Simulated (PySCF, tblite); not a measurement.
# C₂H₉ClGe₂Se: geometry, infrared bands and NMR shifts

Aim: predict the infrared bands and NMR shifts of C₂H₉ClGe₂Se (`C[Se][Ge@]([CH3])([Cl])[GeH3]`).

The runs use tblite 0.8.0 and PySCF 2.14.0, with density-fitted response routines of our own; the level of theory stands in each step. All values are computed, except where a source is named. Atoms count from 0, in the outputs and in this text.

**1. The molecule as given**

15 atoms, charge 0, multiplicity 1; geometry from: force field or distance geometry start.

Bonds of the start (Å): C0–Se1 1.96, Se1–Ge2 2.36, Ge2–C3 1.96, Ge2–Cl4 2.16, Ge2–Ge5 2.40, C0–H6 1.11, C0–H7 1.10, C0–H8 1.11, C3–H9 1.10, C3–H10 1.10, C3–H11 1.12, Ge5–H12 1.55, Ge5–H13 1.54, Ge5–H14 1.54.

**2. Geometry optimisation with GFN2-xTB**

What the job is given:

```
{"job": {"kind": "relax", "xc": "GFN2-xTB", "basis": "xTB"}, "charge": 0, "multiplicity": 1}
C      2.420700    -0.853300    -0.696700
Se     1.504300     0.757300    -1.339600
Ge    -0.121400     0.606900     0.365000
C     -1.354700     2.118000     0.178200
Cl     0.805800     0.679600     2.319500
Ge    -1.370500    -1.428100     0.136500
H      1.731500    -1.719100    -0.774000
H      3.312500    -1.031600    -1.320900
H      2.737900    -0.717400     0.358300
H     -1.843700     2.074400    -0.805600
H     -0.793700     3.058500     0.290200
H     -2.132200     2.045500     0.980100
H     -0.433900    -2.632200     0.413400
H     -2.518700    -1.438900     1.167100
H     -1.948400    -1.511700    -1.293200
```

On the command line:

```sh
$ OMP_NUM_THREADS=1 python probes_run.py task.json out
```

One launch serves the whole session: the jobs run in the order shown.

The log of the run:

```text
step      E/eV     max force
  0    -558.40214    0.934
  1    -558.46124    0.551
  2    -558.49897    0.389
  3    -558.51284    0.311
  4    -558.53374    0.334
  5    -558.54090    0.319
  6    -558.55404    0.318
  7    -558.56242    0.303
  8    -558.57141    0.350
  9    -558.57730    0.308
 10    -558.58143    0.184
 11    -558.58397    0.171
 12    -558.58586    0.202
 13    -558.58750    0.178
 14    -558.58909    0.120
 15    -558.59036    0.116
 16    -558.59136    0.102
 17    -558.59231    0.098
 18    -558.59330    0.087
 19    -558.59422    0.084
 20    -558.59505    0.078
 21    -558.59589    0.087
 22    -558.59679    0.085
 23    -558.59757    0.072
 24    -558.59806    0.063
 25    -558.59840    0.057
 26    -558.59875    0.055
 27    -558.59918    0.067
 28    -558.59962    0.060
 29    -558.60000    0.055
 30    -558.60036    0.059
 31    -558.60078    0.056
 32    -558.60130    0.076
 33    -558.60188    0.082
 34    -558.60236    0.060
 35    -558.60266    0.038
 36    -558.60282    0.032
 37    -558.60292    0.032
 38    -558.60305    0.032
 39    -558.60325    0.043
 40    -558.60354    0.058
 41    -558.60384    0.055
 42    -558.60405    0.033
 43    -558.60418    0.028
 44    -558.60430    0.033
 45    -558.60441    0.035
 46    -558.60451    0.025
 47    -558.60457    0.022
 48    -558.60462    0.024
 49    -558.60469    0.031
 50    -558.60475    0.031
 51    -558.60480    0.016
 52    -558.60482    0.012
 53    -558.60484    0.013
 54    -558.60486    0.021
 55    -558.60490    0.024
 56    -558.60494    0.019
 57    -558.60498    0.017
 58    -558.60501    0.014
 59    -558.60503    0.014
 60    -558.60505    0.011
 61    -558.60507    0.012
 62    -558.60508    0.009
```

Along the way: (not every step is listed)

| step | energy from step 0 (eV) | largest force (eV/Å) |
| --- | --- | --- |
| 0 | 0.0000 | 0.9344 |
| 1 | -0.0591 | 0.5513 |
| 2 | -0.0968 | 0.3887 |
| 3 | -0.1107 | 0.3112 |
| 4 | -0.1316 | 0.3341 |
| 5 | -0.1388 | 0.3190 |
| 6 | -0.1519 | 0.3176 |
| 7 | -0.1603 | 0.3030 |
| 8 | -0.1693 | 0.3501 |
| 12 | -0.1837 | 0.2021 |
| 16 | -0.1892 | 0.1022 |
| 20 | -0.1929 | 0.0779 |
| 24 | -0.1959 | 0.0633 |
| 28 | -0.1975 | 0.0596 |
| 32 | -0.1992 | 0.0764 |
| 36 | -0.2007 | 0.0317 |
| 40 | -0.2014 | 0.0583 |
| 44 | -0.2022 | 0.0333 |
| 48 | -0.2025 | 0.0236 |
| 52 | -0.2027 | 0.0117 |
| 56 | -0.2028 | 0.0193 |
| 57 | -0.2028 | 0.0168 |
| 58 | -0.2029 | 0.0145 |
| 59 | -0.2029 | 0.0142 |
| 60 | -0.2029 | 0.0114 |
| 61 | -0.2029 | 0.0121 |
| 62 | -0.2029 | 0.0092 |

Distances of close pairs at the start and the end, largest changes first:

| bond | before (Å) | after (Å) | change (Å) |
| --- | --- | --- | --- |
| Ge2–Ge5 | 2.399 | 2.458 | +0.059 |
| Ge5–H12 | 1.550 | 1.503 | -0.047 |
| Ge5–H13 | 1.543 | 1.501 | -0.042 |
| Ge5–H14 | 1.544 | 1.503 | -0.041 |
| Ge2–C3 | 1.959 | 2.000 | +0.041 |
| Se1–Ge2 | 2.360 | 2.394 | +0.034 |
| C3–H11 | 1.119 | 1.087 | -0.033 |
| C0–H8 | 1.110 | 1.087 | -0.023 |

The next job starts from the end point, and lists it.

**3. Vibrational analysis with GFN2-xTB**

What the job is given:

```
{"job": {"kind": "ir", "xc": "GFN2-xTB", "basis": "xTB"}, "charge": 0, "multiplicity": 1}
C      2.505813    -0.854060    -0.737397
Se     1.593468     0.811782    -1.234997
Ge    -0.187127     0.607444     0.352249
C     -1.352594     2.223877     0.179481
Cl     0.654141     0.676438     2.320749
Ge    -1.407035    -1.519561     0.179800
H      1.828499    -1.694132    -0.876577
H      3.367524    -0.959369    -1.390305
H      2.826740    -0.788268     0.298819
H     -1.831174     2.237223    -0.795446
H     -0.753716     3.123828     0.287706
H     -2.116691     2.213552     0.952004
H     -0.582293    -2.737519     0.490319
H     -2.561874    -1.571676     1.136584
H     -1.988093    -1.761569    -1.184901
```

The log of the run:

```text
mode    cm-1     km/mol
  1     -21.5      1.28
  2      38.8      2.01
  3      62.5      1.71
  4      66.8      0.45
  5      79.1      3.44
  6      88.7      1.84
  7     107.5      2.47
  8     118.1      7.90
  9     133.8      2.86
 10     154.2      1.74
 11     200.4      7.43
 12     256.2     47.46
 13     347.1     59.48
 14     366.6      9.75
 15     369.3      5.05
 16     535.7     29.88
 17     557.5     20.69
 18     726.8    796.31
 19     749.9     76.29
 20     770.2    202.91
 21     844.3    122.74
 22     855.8    142.14
 23     885.7     16.52
 24     890.5      7.55
 25    1284.6     10.11
 26    1290.8      2.93
 27    1429.9      7.93
 28    1435.2      7.29
 29    1439.9      1.04
 30    1443.9      1.07
 31    1903.1    152.58
 32    2007.4    468.90
 33    2019.8    495.79
 34    2990.5      8.94
 35    3012.5      9.08
 36    3014.0      5.74
 37    3020.4     17.13
 38    3023.2     21.04
 39    3030.7      5.96
```

Which atoms move in the most intense modes:

| cm⁻¹ | km/mol | atoms |
| --- | --- | --- |
| 727 | 796.3 | H10 24 %, H14 19 %, H13 16 %, H12 16 % |
| 750 | 76.3 | H9 40 %, H11 36 %, C3 17 % |
| 770 | 202.9 | H10 25 %, H14 16 %, H13 15 %, H12 15 % |
| 844 | 122.7 | H14 52 %, H13 26 %, H12 20 % |
| 856 | 142.1 | H12 48 %, H13 39 %, H14 12 % |
| 1903 | 152.6 | H12 38 %, H14 35 %, H13 26 % |
| 2007 | 468.9 | H12 54 %, H14 43 % |
| 2020 | 495.8 | H13 71 %, H14 21 % |

**4. NMR shieldings: PBE0/pcSseg-1**

Settings changed since step 3:

```diff
@@ -1,2 +1,2 @@
-{"job": {"kind": "ir", "xc": "GFN2-xTB", "basis": "xTB"}, "charge": 0, "multiplicity": 1}
+{"job": {"kind": "nmr", "xc": "PBE0", "basis": "pcSseg-1"}, "charge": 0, "multiplicity": 1}
 C      2.505813    -0.854060    -0.737397
```

With the program's defaults for keys left out, this is: GIAO PBE0/pcSseg-1 NMR shielding, non-relativistic, gas phase.

The log of the run:

```text
coarse grid: 61088 points
cycle   1  E = -7095.5559136880  dE = -2.107e+00  |g| = 1.408e+00  |ddm| = 3.788e+00
cycle   2  E = -7095.4718984839  dE =  8.402e-02  |g| = 1.394e+00  |ddm| = 1.538e+00
cycle   3  E = -7095.6803039325  dE = -2.084e-01  |g| = 2.318e-01  |ddm| = 1.132e+00
cycle   4  E = -7095.6896615095  dE = -9.358e-03  |g| = 6.791e-02  |ddm| = 2.739e-01
cycle   5  E = -7095.6905104834  dE = -8.490e-04  |g| = 1.389e-02  |ddm| = 7.897e-02
cycle   6  E = -7095.6905479539  dE = -3.747e-05  |g| = 2.820e-03  |ddm| = 1.623e-02
cycle   7  E = -7095.6905494734  dE = -1.519e-06  |g| = 7.975e-04  |ddm| = 2.992e-03
final grid: 121664 points
cycle   8  E = -7095.6905427439  dE = -1.951e-08  |g| = 9.840e-04  |ddm| = 2.844e-03
cycle   9  E = -7095.6905425367  dE =  2.072e-07  |g| = 1.417e-03  |ddm| = 2.534e-03
cycle  10  E = -7095.6905429863  dE = -4.496e-07  |g| = 1.430e-04  |ddm| = 1.433e-03
cycle  11  E = -7095.6905429883  dE = -1.914e-09  |g| = 1.748e-05  |ddm| = 8.166e-05
cycle  12  E = -7095.6905429883  dE = -6.730e-11  |g| = 4.088e-06  |ddm| = 2.257e-05
converged SCF energy = -7095.6905429883

GIAO shielding tensors (ppm)
atom      isotropic    diamagn.    paramagn.     s11        s22        s33       span
  0 C      176.043     248.713     -72.670    163.493    173.703    190.934     27.441
  1 Se    1748.170    3000.653   -1252.483   1470.163   1716.562   2057.785    587.622
  2 Ge    1179.022    2756.596   -1577.574   1051.948   1227.785   1257.333    205.385
  3 C      173.375     250.835     -77.460    158.543    168.010    193.571     35.027
  4 Cl     902.812    1149.848    -247.036    781.736    933.695    993.004    211.268
  5 Ge    1655.367    2755.118   -1099.751   1586.885   1654.269   1724.947    138.063
  6 H       29.585      30.789      -1.204     22.384     29.096     37.275     14.891
  7 H       29.775      28.270       1.504     23.103     26.059     40.162     17.059
  8 H       29.281      29.969      -0.688     22.544     28.240     37.058     14.514
  9 H       30.849      30.013       0.836     25.806     27.840     38.900     13.094
 10 H       30.410      28.905       1.505     25.255     27.994     37.980     12.726
 11 H       30.544      29.038       1.507     25.534     27.630     38.469     12.935
 12 H       27.917      28.868      -0.951     20.671     23.765     39.315     18.645
 13 H       28.173      28.710      -0.537     20.931     22.967     40.621     19.690
 14 H       28.234      28.882      -0.648     21.101     22.885     40.716     19.615
```

It took 66 s on 1 thread of Arm Neoverse V2, shared host; peak memory 1 GiB.

The references, computed at this level on geometries of the same kind, shield at (ppm): 1H TMS 31.72, 13C TMS 186.9, 77Se Me2Se 1758, 73Ge GeMe4 1331, 35Cl HCl 950. Their shielding less the atom's gives the shift. The references are single molecules in the gas phase. Atoms listed in one row are averaged.

| atoms | environment | σ (ppm) | δ (ppm) |
| --- | --- | --- | --- |
| C3 | methyl carbon bonded to Ge | 173.4 | 13.6 |
| C0 | methyl carbon bonded to Se | 176.0 | 10.9 |
| H12, H13, H14 | hydrogen on a germanium bonded to Ge | 28.11 | 3.61 |
| H6, H7, H8 | hydrogen on a methyl carbon bonded to Se | 29.55 | 2.17 |
| H9, H10, H11 | hydrogen on a methyl carbon bonded to Ge | 30.60 | 1.12 |
| Se1 | selenium bonded to C, Ge | 1748 | 10 |
| Ge2 | germanium bonded to C, Cl, Ge, Se | 1179 | 152 |
| Ge5 | germanium bonded to Ge, 3 H | 1655 | -324 |
| Cl4 | chlorine bonded to Ge | 903 | 47 |

Charges from the same density, by scheme (e):

| atoms | Mulliken | IAO | Hirshfeld | ESP fit |
| --- | --- | --- | --- | --- |
| C0 | -0.35 | -0.53 | -0.13 | -0.58 |
| Se1 | -0.31 | -0.07 | -0.06 | -0.13 |
| Ge2 | 0.48 | 0.60 | 0.29 | 0.27 |
| C3 | -0.51 | -0.66 | -0.20 | -0.48 |
| Cl4 | -0.32 | -0.32 | -0.17 | -0.20 |
| Ge5 | 0.04 | 0.19 | 0.20 | 0.11 |

Mayer bond orders: C0–Se1 1.01, Se1–Ge2 0.99, Ge2–C3 1.05, Ge2–Cl4 0.93, Ge2–Ge5 0.87.

Orbitals, density, ELF and potential are computed afterwards from the orbital file.

Frontier orbitals at PBE0/pcSseg-1, with the share of their density that lies nearest to each atom:

| orbital | energy (eV) | lies on |
| --- | --- | --- |
| HOMO | -6.65 | Se1 81 % |
| LUMO | -0.94 | Se1 27 %; Ge2 26 %; Ge5 11 % |

ELF in a plane through or near 5 of the atoms.

Values, 10 rows by 14 columns:
```
0.00 0.00 0.00 0.00 0.00 0.00 0.00 0.00 0.00 0.00 0.00 0.00 0.00 0.00
0.00 0.00 0.00 0.00 0.00 0.01 0.02 0.00 0.00 0.00 0.00 0.00 0.00 0.00
0.00 0.00 0.00 0.00 0.16 0.79 0.84 0.20 0.01 0.92 0.84 0.02 0.00 0.00
0.00 0.00 0.33 0.46 0.17 0.72 0.73 0.31 0.12 0.98 0.94 0.09 0.00 0.00
0.00 0.00 0.80 0.89 0.45 0.64 0.69 0.18 0.39 0.23 0.80 0.77 0.01 0.00
0.00 0.00 0.03 0.76 0.99 0.18 0.25 0.25 0.37 0.18 0.37 0.37 0.00 0.00
0.00 0.00 0.00 0.19 0.17 0.03 0.38 0.31 0.36 0.11 0.00 0.00 0.00 0.00
0.00 0.00 0.00 0.00 0.08 0.97 0.89 0.34 0.54 0.84 0.12 0.00 0.00 0.00
0.00 0.00 0.00 0.00 0.01 0.59 0.50 0.13 0.48 0.59 0.02 0.00 0.00 0.00
0.00 0.00 0.00 0.00 0.00 0.00 0.00 0.00 0.00 0.00 0.00 0.00 0.00 0.00
```
The map spans 12.3 Å across and 10.8 Å up, centred on the molecule. Atoms in the plane (x, y in Å): C0 (-2.6, 0.7), C3 (2.4, 1.1), Ge5 (0.3, -2.1), H6 (-2.6, -0.3), H10 (2.4, 2.2).

log10 of the density (e/Å³) in the same plane.

Values, 10 rows by 14 columns:
```
-4.0 -4.0 -4.0 -4.0 -4.0 -4.0 -4.0 -4.0 -4.0 -4.0 -4.0 -4.0 -4.0 -4.0
-4.0 -4.0 -4.0 -4.0 -3.4 -2.8 -2.7 -3.4 -4.0 -3.7 -3.7 -4.0 -4.0 -4.0
-4.0 -4.0 -3.6 -2.8 -1.9 -1.2 -1.1 -1.8 -2.2 -1.4 -1.5 -2.6 -4.0 -4.0
-4.0 -3.4 -2.0 -1.2 -0.9 -0.3 -0.1 -1.0 -1.2  0.0 -0.3 -1.7 -3.1 -4.0
-4.0 -2.9 -1.3  0.1  1.1 -0.3 -0.3  0.2 -0.1  0.3  0.1 -1.0 -2.7 -4.0
-4.0 -3.5 -2.2 -0.7  0.1 -1.1 -1.0 -0.1 -0.4 -1.0 -1.2 -1.8 -3.3 -4.0
-4.0 -4.0 -3.4 -2.1 -1.7 -1.6 -0.7  0.6 -0.5 -1.5 -2.5 -3.5 -4.0 -4.0
-4.0 -4.0 -4.0 -3.7 -2.4 -1.1 -0.3  0.6 -0.3 -1.1 -2.3 -3.6 -4.0 -4.0
-4.0 -4.0 -4.0 -4.0 -2.9 -1.9 -1.4 -1.4 -1.3 -1.7 -2.7 -4.0 -4.0 -4.0
-4.0 -4.0 -4.0 -4.0 -4.0 -3.4 -3.0 -2.9 -2.9 -3.2 -4.0 -4.0 -4.0 -4.0
```
The map spans 12.3 Å across and 10.8 Å up, centred on the molecule. Atoms in the plane (x, y in Å): C0 (-2.6, 0.7), C3 (2.4, 1.1), Ge5 (0.3, -2.1), H6 (-2.6, -0.3), H10 (2.4, 2.2).

On the surface of density 0.002 e/bohr³ the electrostatic potential runs from -0.87 V near Se1 to 1.06 V near H9.

**5. Summary of results**

| quantity | value |
| --- | --- |
| strongest single infrared mode (GFN2-xTB) | 727 cm⁻¹, 796 km/mol |
| zero-point energy (GFN2-xTB) | 59.4 kcal/mol |
| 13C shifts against TMS (PBE0/pcSseg-1) | 13.6, 10.9 ppm |
| 1H shifts against TMS (PBE0/pcSseg-1, means over atoms taken as alike) | 3.61, 2.17, 1.12 ppm |
| 77Se shifts against Me2Se (PBE0/pcSseg-1) | 10 ppm |
| 73Ge shifts against GeMe4 (PBE0/pcSseg-1) | 152, -324 ppm |
| 35Cl shifts against HCl (PBE0/pcSseg-1) | 47 ppm |
| surface potential, least and greatest | -0.87 V and 1.06 V |

**Reading.** The optimisation took 62 steps and gained 0.203 eV; among the close pairs (by a distance rule), Ge2–Ge5 changed most, from 2.399 to 2.458 Å. The lowest mode is imaginary (22i cm⁻¹), so the xTB geometry is not a minimum. The strongest single mode, at 727 cm⁻¹, has its largest shares on H10, H14, H13 and H12 (the list is cut at 4 atoms). GFN2-xTB is a fitted tight-binding method: band positions and strengths are rough. Its intensities can rank the bands wrongly. At PBE0/pcSseg-1: The widest tensor belongs to Se1: span 588 ppm, with a paramagnetic part of -1252 ppm. By nearest atom (PBE0/pcSseg-1), the HOMO sits on Se1 81 % and the LUMO on Se1 27 %; Ge2 26 %. Spin-orbit coupling is left out, which matters for shieldings and couplings at and beside the heavy atoms.
